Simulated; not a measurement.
# ZnP3: one candidate structure, part 3 of 3

Where does ZnP3 go from the start given, random cell with space group R3c (No. 161)?

DFT PBE, scalar-relativistic, plane waves, PAW. The steps go on from the part before.

## 4. The relaxation

Contents of input.yaml:

```yaml
crystal:
  lattice:
    - [2.5272060921, 1.4590831176, 6.9476242499]
    - [-2.5272060921, 1.4590831176, 6.9476242499]
    - [0.0, -2.9181662352, 6.9476242499]
  atoms:
    - { symbol: Zn, position: [0.0, 0.0, 0.0] }
    - { symbol: Zn, position: [0.5, 0.5, 0.5] }
    - { symbol: P, position: [0.0006907101, 0.4993092899, 0.25] }
    - { symbol: P, position: [0.4993092899, 0.25, 0.0006907101] }
    - { symbol: P, position: [0.25, 0.0006907101, 0.4993092899] }
    - { symbol: P, position: [0.5006907101, 0.75, 0.9993092899] }
    - { symbol: P, position: [0.9993092899, 0.5006907101, 0.75] }
    - { symbol: P, position: [0.75, 0.9993092899, 0.5006907101] }
basis:
  ecutwfc: 420
kpoints:
  mp_grid: { grid: [12, 12, 12] }
hamiltonian:
  xc: pbe
scf:
  occupations: { method: gaussian, width: 0.1 }
output:
  forces: true
  stress: true
  eigenvalues: true
relax:
  adjacent_minimum: "off"
  f_tol: 0.01
  max_steps: 80
  cell: { stress_tol: 0.05 }
```

The run is started by

```bash
> dft run input.yaml --threads 1 --pin off --max-ram 2560MiB --backend cpu --events-out ev --progress --plain --runs-dir out
```

What it wrote:

```text
Warning: RAYON_NUM_THREADS=1 ignored (pool sized by the plan → 1); use --threads N
basis.fft_grid_basis auto: the FFT boxes are laid along the combinations [[1, 0, -1], [0, 1, -1], [0, 0, 1]] of the cell's own vectors, 5.054, 5.054 and 7.536 Å long. The dense box has 36×36×54 points. Along the cell's own vectors, as sized, it would have 54×54×54, 2.25 times as many. Of the 12 symmetry operations that the crystal satisfies within crystal.symmetry.tolerance (time reversal apart; of a slab, those that keep its plane) the dense box along the cell's own vectors carries 12, and the one as laid loses 8 of those. basis.fft_grid_basis: typed keeps the cell's own vectors: state it where this run's energies or levels are differenced outside the engine with another run's, or held beside a run that keeps those vectors.
Engine: dft, aarch64-unknown-linux-gnu
Pseudopotentials: kind: paw
Pseudopotential: Zn, paw, valence charge 12, recommended cutoff 420 eV (normal), Zn.paw
Pseudopotential: P, paw, valence charge 5, recommended cutoff 420 eV (normal), P.paw
Functional definition: PBE
  parameter kappa = 0.804
  parameter beta = 0.06672455060314922
  exchange = pbe_x(kappa = kappa, mu = beta*pi^2/3)
  correlation = pbe_c(beta = beta)
Crystal: 8 atoms, lattice volume = 153.712 Å³
Basis set: ecut = 420 eV, 3053 PW (Γ), FFT grids on a1−a3, a2−a3, a3, exchange–correlation on 72×72×108 points (8 copies of the dense FFT grid, shifted against one another)
Bands: 35, of which v1, the nominal top of the filled ones, is band 27 counted from 1 (26 counted from 0)
Symmetry: 12 space group operations
Space group: R-3c (ITA 167), of the structure as read, at distance tolerance 5.4e-5 Å
k-points: 189 of 1728
Non-local potential: Zn, projectors of the file, l = 0: 2, l = 1: 2, l = 2: 3, l = 3: 1
Non-local potential: P, projectors of the file, l = 0: 2, l = 1: 2, l = 2: 2
PAW form: soft (Blöchl's): semilocal exchange-correlation on the pseudo side does not see the compensation charge
PAW one-centre angular grid: Zn, 590 points (default); XC on 64 Gauss nodes
PAW one-centre angular grid: P, 110 points (default); XC on 64 Gauss nodes
Initial density: superposition of atomic densities (neutral atoms: chi_scale 0, normalization atom), corrected by the library's trained network
Initial wavefunctions: pseudopotential atomic-orbital guess
Functional: x = pbe(κ = 0.804, μ = 0.2195149727645171), c = pbe(β = 0.06672455060314922)
SCF iter   1: F=—  HF=-11169.950051 eV  |F-HF|=—  |Δ(HF+E_count)|=         —  Δρ=4.67e-3  dr2=2.73e-2  ethr=1.77e-3  ⟨swp⟩=9.4  Hψ=39112  notcnv=0  defer=4
preconditioner: auto → Kerker (q_TF=auto, 2.292 Å⁻¹)  [metal: Δε(μ)=0.005 eV  Ē_g=8.834 eV  σ=0.100 eV  W_gap=0.03  n_scr=28 (ndim 8)  ℏωp=22.0 eV  f_vac=0.000  D(μ)=3.21/eV (n_scr^D=22)]
SCF iter   2: F=—  HF=-11169.946882 eV  |F-HF|=—  |Δ(HF+E_count)|=   3.17e-3  Δρ=2.77e-3  dr2=1.07e-2  ethr=5.05e-5  ⟨swp⟩=2.0  Hψ=9797  notcnv=0  defer=27
SCF iter   3: F=—  HF=-11169.945589 eV  |F-HF|=—  |Δ(HF+E_count)|=   1.29e-3  Δρ=7.03e-4  dr2=9.10e-4  ethr=1.99e-5  ⟨swp⟩=2.4  Hψ=11408  notcnv=0  defer=27
SCF iter   4: F=—  HF=-11169.945407 eV  |F-HF|=—  |Δ(HF+E_count)|=   1.82e-4  Δρ=4.20e-4  dr2=2.92e-4  ethr=1.69e-6  ⟨swp⟩=2.1  Hψ=10655  notcnv=0  defer=27
SCF iter   5: F=—  HF=-11169.945406 eV  |F-HF|=—  |Δ(HF+E_count)|=   1.01e-6  Δρ=2.01e-4  dr2=1.08e-4  ethr=5.41e-7  ⟨swp⟩=2.4  Hψ=11312  notcnv=0  defer=27
SCF iter   6: F=—  HF=-11169.945428 eV  |F-HF|=—  |Δ(HF+E_count)|=   2.16e-5  Δρ=9.30e-5  dr2=2.07e-5  ethr=2.01e-7  ⟨swp⟩=2.9  Hψ=11818  notcnv=0  defer=27
SCF iter   7: F=—  HF=-11169.945434 eV  |F-HF|=—  |Δ(HF+E_count)|=   6.89e-6  Δρ=3.60e-5  dr2=1.88e-6  ethr=3.84e-8  ⟨swp⟩=2.1  Hψ=11168  notcnv=0  defer=27
SCF iter   8: F=—  HF=-11169.945435 eV  |F-HF|=—  |Δ(HF+E_count)|=   6.64e-7  Δρ=1.14e-5  dr2=2.09e-7  ethr=3.49e-9  ⟨swp⟩=2.1  Hψ=10579  notcnv=0  defer=27
SCF iter   9: F=-11169.945435 eV  HF=-11169.945435 eV  |F-HF|=1.56e-8  |Δ(HF+E_count)|=   2.35e-8  Δρ=3.69e-6  dr2=2.82e-8  ethr=1.85e-10  ⟨swp⟩=11.4  Hψ=33104  notcnv=0
SCF 1 converged in 9 iterations: F = -11169.945435 eV  dr2 = 2.82e-8
relax step   1: F+E_penalty+E_count = -11169.94543502 eV  Δ(F+E_penalty+E_count) = +0.000e0 eV  max|allowed force component| = 2.600e-2 eV/Å  Δτ_max = 0.0000 Å  P = -0.132 GPa  Ω = 153.712 Å³  (9 SCF iters, dr2 threshold 1.00e-7 eV, accepted)
Crystal: 8 atoms, lattice volume = 153.518 Å³
Initial density: handed on by an earlier stage of this run
Initial wavefunctions: those handed on with the density
iter 1 solved again at ethr=2.52e-8 eV; its pass at ethr=3.10e-3 eV (dr2=1.36e-5 eV) is discarded
SCF iter   1: F=—  HF=-11169.945620 eV  |F-HF|=—  |Δ(HF+E_count)|=         —  Δρ=9.61e-5  dr2=1.99e-5  ethr=2.52e-8  ⟨swp⟩=3.3  Hψ=36964  notcnv=0
preconditioner: auto → Kerker (q_TF=auto, 2.292 Å⁻¹)  [metal: Δε(μ)=0.013 eV  Ē_g=8.839 eV  σ=0.100 eV  W_gap=0.07  n_scr=28 (ndim 8)  ℏωp=22.0 eV  f_vac=0.000  D(μ)=3.21/eV (n_scr^D=22)]
SCF iter   2: F=—  HF=-11169.945608 eV  |F-HF|=—  |Δ(HF+E_count)|=   1.18e-5  Δρ=5.19e-5  dr2=5.85e-6  ethr=2.52e-8  ⟨swp⟩=2.6  Hψ=11895  notcnv=0
SCF iter   3: F=—  HF=-11169.945607 eV  |F-HF|=—  |Δ(HF+E_count)|=   8.62e-7  Δρ=4.03e-5  dr2=1.87e-6  ethr=1.08e-8  ⟨swp⟩=2.1  Hψ=10889  notcnv=0
SCF iter   4: F=—  HF=-11169.945606 eV  |F-HF|=—  |Δ(HF+E_count)|=   9.24e-7  Δρ=7.71e-6  dr2=1.53e-7  ethr=3.46e-9  ⟨swp⟩=2.0  Hψ=10790  notcnv=0
SCF iter   5: F=-11169.945606 eV  HF=-11169.945606 eV  |F-HF|=1.81e-9  |Δ(HF+E_count)|=   4.77e-9  Δρ=1.87e-6  dr2=8.22e-9  ethr=1.57e-10  ⟨swp⟩=7.2  Hψ=31230  notcnv=0
SCF 2 converged in 5 iterations: F = -11169.945606 eV  dr2 = 8.22e-9
relax step   2: F+E_penalty+E_count = -11169.94560614 eV  Δ(F+E_penalty+E_count) = -1.711e-4 eV  max|allowed force component| = 1.275e-2 eV/Å  Δτ_max = 0.0005 Å  P = -0.034 GPa  Ω = 153.518 Å³  energy of the carried Pulay correction = +4.819e-5 eV  (5 SCF iters, dr2 threshold 8.46e-8 eV, accepted)
Crystal: 8 atoms, lattice volume = 153.491 Å³
iter 1 solved again at ethr=6.04e-9 eV; its pass at ethr=3.10e-3 eV (dr2=3.26e-6 eV) is discarded
SCF iter   1: F=—  HF=-11169.945638 eV  |F-HF|=—  |Δ(HF+E_count)|=         —  Δρ=3.76e-5  dr2=4.09e-6  ethr=6.04e-9  ⟨swp⟩=3.0  Hψ=35067  notcnv=0
preconditioner: auto → Kerker (q_TF=auto, 2.292 Å⁻¹)  [metal: Δε(μ)=0.013 eV  Ē_g=8.842 eV  σ=0.100 eV  W_gap=0.07  n_scr=28 (ndim 8)  ℏωp=22.0 eV  f_vac=0.000  D(μ)=3.21/eV (n_scr^D=22)]
SCF iter   2: F=—  HF=-11169.945630 eV  |F-HF|=—  |Δ(HF+E_count)|=   8.77e-6  Δρ=2.06e-5  dr2=1.22e-6  ethr=6.04e-9  ⟨swp⟩=2.5  Hψ=11662  notcnv=0
SCF iter   3: F=—  HF=-11169.945629 eV  |F-HF|=—  |Δ(HF+E_count)|=   3.84e-7  Δρ=3.79e-6  dr2=2.49e-8  ethr=2.26e-9  ⟨swp⟩=2.0  Hψ=11701  notcnv=0
SCF iter   4: F=—  HF=-11169.945629 eV  |F-HF|=—  |Δ(HF+E_count)|=   8.92e-9  Δρ=4.55e-6  dr2=2.24e-8  ethr=1.88e-11  ⟨swp⟩=7.6  Hψ=33456  notcnv=0
SCF iter   5: F=-11169.945629 eV  HF=-11169.945629 eV  |F-HF|=5.20e-10  |Δ(HF+E_count)|=   1.00e-8  Δρ=6.50e-7  dr2=9.75e-10  ethr=1.88e-11  ⟨swp⟩=3.5  Hψ=27236  notcnv=0
SCF 3 converged in 5 iterations: F = -11169.945629 eV  dr2 = 9.75e-10
relax step   3: F+E_penalty+E_count = -11169.94562916 eV  Δ(F+E_penalty+E_count) = -2.302e-5 eV  max|allowed force component| = 1.257e-3 eV/Å  Δτ_max = 0.0003 Å  P = -0.001 GPa  Ω = 153.491 Å³  energy of the carried Pulay correction = +5.506e-5 eV  (5 SCF iters, dr2 threshold 1.02e-8 eV, accepted)
Initial wavefunctions: pseudopotential atomic-orbital guess (no wavefunctions were taken with the density)
iter 1 solved again at ethr=1.10e-6 eV; its pass at ethr=3.10e-3 eV (dr2=5.95e-4 eV) is discarded
SCF iter   1: F=—  HF=-11169.945579 eV  |F-HF|=—  |Δ(HF+E_count)|=         —  Δρ=3.25e-6  dr2=1.23e-8  ethr=1.10e-6  ⟨swp⟩=3.9  Hψ=56642  notcnv=0
eigensolver tolerance schedule: the retry pair's looser diagonalisation over-reported the residual by 48252.31 of it (diagonalisation noise at an unbounded share of the residual, at the tolerance the schedule requests for it); recorded, not acted on — ethr = c·dr2/N_el stays at c = 1.0e-1
SCF iter   2: F=—  HF=-11169.945572 eV  |F-HF|=—  |Δ(HF+E_count)|=   6.60e-6  Δρ=2.79e-6  dr2=7.14e-9  ethr=2.28e-11  ⟨swp⟩=4.9  Hψ=21292  notcnv=0
SCF iter   3: F=—  HF=-11169.945572 eV  |F-HF|=—  |Δ(HF+E_count)|=  4.37e-11  Δρ=1.02e-6  dr2=1.29e-9  ethr=1.32e-11  ⟨swp⟩=2.0  Hψ=8885  notcnv=0
SCF iter   4: F=—  HF=-11169.945572 eV  |F-HF|=—  |Δ(HF+E_count)|=  1.75e-10  Δρ=7.59e-7  dr2=5.59e-10  ethr=2.39e-12  ⟨swp⟩=2.0  Hψ=11823  notcnv=0
SCF iter   5: F=-11169.945572 eV  HF=-11169.945572 eV  |F-HF|=2.91e-11  |Δ(HF+E_count)|=  1.58e-10  Δρ=1.41e-7  dr2=4.74e-11  ethr=1.00e-12  ⟨swp⟩=6.9  Hψ=36110  notcnv=0
SCF 4 converged in 5 iterations: F = -11169.945572 eV  dr2 = 4.74e-11
relax step   4: F+E_penalty+E_count = -11169.94557224 eV  Δ(F+E_penalty+E_count) = +5.692e-5 eV  max|allowed force component| = 1.251e-3 eV/Å  Δτ_max = 0.0000 Å  P = -0.001 GPa  Ω = 153.491 Å³  stress off target by 1.46e-3 GPa  SCF on the basis re-selected at this cell (its energy is not comparable with the rows above)  (5 SCF iters)
basis re-selected at this cell: Δ(F+E_penalty+E_count) = +5.692e-5 eV, ΔP = -0.000 GPa vs the last step (what re-selecting the basis moved, of the pressure what is left beyond the Pulay correction that the steps carried, after the strain that the cell walked since its last selection, with what the two solves' SCF thresholds leave and, on support functions, any second-order correction that the steps lacked; it is no measure of the basis error at this ecutwfc). This SCF's stress stands 1.46e-3 GPa from its target on what of the cell is left free (relax.cell.stress_tol is 5.00e-2 GPa) and its largest allowed force component is 1.25e-3 eV/Å (relax.f_tol is 1.00e-2 eV/Å): within both
SCF converged after 5 iterations
Free energy (F): -11169.945572 eV
Harris-Foulkes:  -11169.945572 eV  (|F-HF|=2.91e-11)
Internal energy: -11169.929539 eV  (E = F + TS)
E sigma→0 (E₀):  -11169.937556 eV
Entropy (-TS):   -0.016033 eV (-2.004 meV/atom)
Fermi energy:    6.969910 eV
--- Per-component energies (eV) ---
  E_band       = 45.783658
  E_kinetic    = 678.425341
  E_local      = -4420.718962  (includes V_loc(G=0)·N_el)
  E_nonlocal   = 1427.878256
  E_hartree    = 1829.197509
  E_xc         = -639.804888
  E_vxc        = -463.896813  (∫ρ·V_xc dr)
  E_paw        = -7068.858273  (= ΣΔE_a)
  E_vpaw       = -834.298273  (= ΣTr[D̂ρ^β])
  E_aug_tail   = -0.000691  (compensation charges beyond the density's cutoff)
  E_ewald      = -2976.047831
  E_smearing   = -0.016033  (= −TS)
  E_closure    = 0.000000  (closes the sum)
  Σ components = -11169.945572   (vs F -11169.945572, Δ=0.00e0)
--- Forces (eV/Å), atoms counted from 1 ---
  atom   1  Zn    -0.00000000     0.00000000    -0.00000000
  atom   2  Zn     0.00000000     0.00000000     0.00000000
  atom   3  P      0.00125109     0.00000000    -0.00000000
  atom   4  P     -0.00062554    -0.00108347     0.00000000
  atom   5  P     -0.00062554     0.00108347    -0.00000000
  atom   6  P      0.00062554     0.00108347    -0.00000000
  atom   7  P     -0.00125109    -0.00000000    -0.00000000
  atom   8  P      0.00062554    -0.00108347     0.00000000
  max |Σ_I F_I| component: 2.78e-17 eV/Å
--- Stress (GPa, compression-positive) ---
       -0.001459      -0.000000       0.000000
       -0.000000      -0.001459      -0.000000
        0.000000      -0.000000       0.000225
  P = ⅓ Tr σ = -0.0009 GPa (-0.009 kbar)
--- Band table (eV; the first three rows and the last of 189) ---
  k-point 0: bands = ["-7.4798", "-6.9333", "-1.5309", "-1.5309", "-0.7950", "-0.7950", "-0.2578", "-0.2578", "-0.2069", "-0.0922", "-0.0055", "-0.0055", "0.0741", "0.0741", "0.4409", "0.6394", "0.7295", "0.7295", "1.2589", "2.8802", "2.8802", "4.0335", "4.0335", "4.1167", "5.2674", "6.6031", "7.3857", "7.3857", "7.5090", "7.5090", "9.4837", "11.2275", "11.2275", "11.3375", "11.6166"]
  k-point 1: bands = ["-7.4488", "-6.9172", "-1.6136", "-1.5485", "-1.1630", "-0.8968", "-0.2441", "-0.2128", "-0.0840", "-0.0545", "-0.0100", "-0.0049", "0.0694", "0.0732", "0.4357", "0.5225", "0.6718", "0.8768", "1.5687", "2.8650", "3.0308", "3.6821", "4.1309", "4.4097", "5.5230", "6.6646", "7.0828", "7.2033", "7.6200", "7.6386", "9.4923", "10.8630", "11.1031", "11.8098", "11.8899"]
  k-point 2: bands = ["-7.3592", "-6.8729", "-1.8636", "-1.7463", "-1.5707", "-1.1210", "-0.2385", "-0.1590", "-0.0663", "-0.0130", "-0.0078", "0.0414", "0.0623", "0.0713", "0.2418", "0.5585", "0.6244", "1.3774", "1.8429", "3.0349", "3.3425", "3.4817", "4.4068", "4.5721", "6.1535", "6.2238", "6.9828", "7.2311", "7.6417", "7.7650", "9.5355", "10.7016", "10.9047", "11.9468", "12.2336"]
  k-point 188: bands = ["-7.2243", "-7.2243", "-1.2630", "-1.2630", "-1.2630", "-1.2630", "-0.1217", "-0.1217", "-0.0273", "-0.0273", "-0.0273", "-0.0273", "0.3568", "0.3568", "0.3568", "0.3568", "0.4157", "0.4157", "2.6812", "2.6812", "3.5417", "3.5417", "3.5417", "3.5417", "5.8294", "5.8294", "7.1868", "7.1868", "7.1868", "7.1868", "9.6257", "9.6257", "12.9929", "12.9929", "12.9929"]
--- Relaxed structure (3 steps of the walk, 3 accepted, 1 SCFs on fresh bases) ---
  F+E_penalty+E_count = -11169.94557224 eV   max|allowed force component| = 1.251e-3 eV/Å   (the final SCF, on the basis selected at the relaxed cell)
  cell:  # Å, volume = 153.4906 Å³
    - [2.5249977824412726, 1.4578081493956765, 6.949749260977231]
    - [-2.5249977824412726, 1.4578081493956765, 6.949749260977231]
    - [-5.375602175183302e-33, -2.915616298791354, 6.949749260977231]
  atoms:
    - { symbol: Zn, position: [-1.340663034793827e-21, 1.3406630347938258e-21, 1.0643047671209077e-36] }
    - { symbol: Zn, position: [0.5000000000000002, 0.5000000000000002, 0.5] }
    - { symbol: P, position: [0.0006595842880655622, 0.4993404157119346, 0.25] }
    - { symbol: P, position: [0.49934041571193466, 0.2500000000000001, 0.0006595842880654512] }
    - { symbol: P, position: [0.2500000000000001, 0.0006595842880655067, 0.49934041571193455] }
    - { symbol: P, position: [0.5006595842880656, 0.7500000000000001, 0.9993404157119347] }
    - { symbol: P, position: [0.9993404157119347, 0.5006595842880657, 0.75] }
    - { symbol: P, position: [0.7500000000000002, 0.9993404157119347, 0.5006595842880655] }
```

Run time: 4.3 min. Hardware: 1 thread of Arm Neoverse V2, shared host; peak memory 0.94 GiB.

Step by step:

| step | E - E(step 1) (eV/cell) | largest force component (eV/Å) | pressure (GPa) | volume (Å³) |
| --- | --- | --- | --- | --- |
| 1 | 0.0000 | 0.0260 | -0.13 | 153.71 |
| 2 | -0.0002 | 0.0128 | -0.03 | 153.52 |
| 3 | -0.0002 | 0.0013 | 0.00 | 153.49 |
| 4 | -0.0001 | 0.0013 | 0.00 | 153.49 |

Step 1 is the start. Step 4 repeats the geometry before it on a plane-wave basis chosen anew for that cell, so its energy need not be comparable with the rows above.

Lengths and angles in the start's conventional setting:

|  | before | after | change |
| --- | --- | --- | --- |
| a (Å) | 5.054 | 5.050 | -0.1 % |
| b (Å) | 5.054 | 5.050 | -0.1 % |
| c (Å) | 20.843 | 20.849 | 0.0 % |
| volume (Å³/atom) | 19.21 | 19.19 | -0.1 % |
| shortest distance (Å) | 2.183 | 2.181 | -0.1 % |
| space group (0.01 Å) | R-3c | R-3c | same |

The run keeps the 12 symmetry operations of the start, so it could not have lowered the symmetry.

## 5. Results

This closing draws on all 3 parts. Changes of volume or cell count from the first structure of part 1.

Formation energies count from the elements, computed with the same settings in runs not shown here.

| quantity | value |
| --- | --- |
| cell (conventional) | a = 5.050 Å, b = 5.050 Å, c = 20.849 Å, α = 90.00°, β = 90.00°, γ = 120.00° |
| space group | R-3c (No. 167) |
| volume | 19.19 Å³/atom |
| gap on the mesh | none (metal) |
| formation energy from the elements | +0.271 eV/atom |

What this shows: The structure ended in another space group than at the start: R3c to R-3c. The formation energy of +0.27 eV/atom is positive, so the elements lie lower than this structure; another structure of the compound can lie lower.
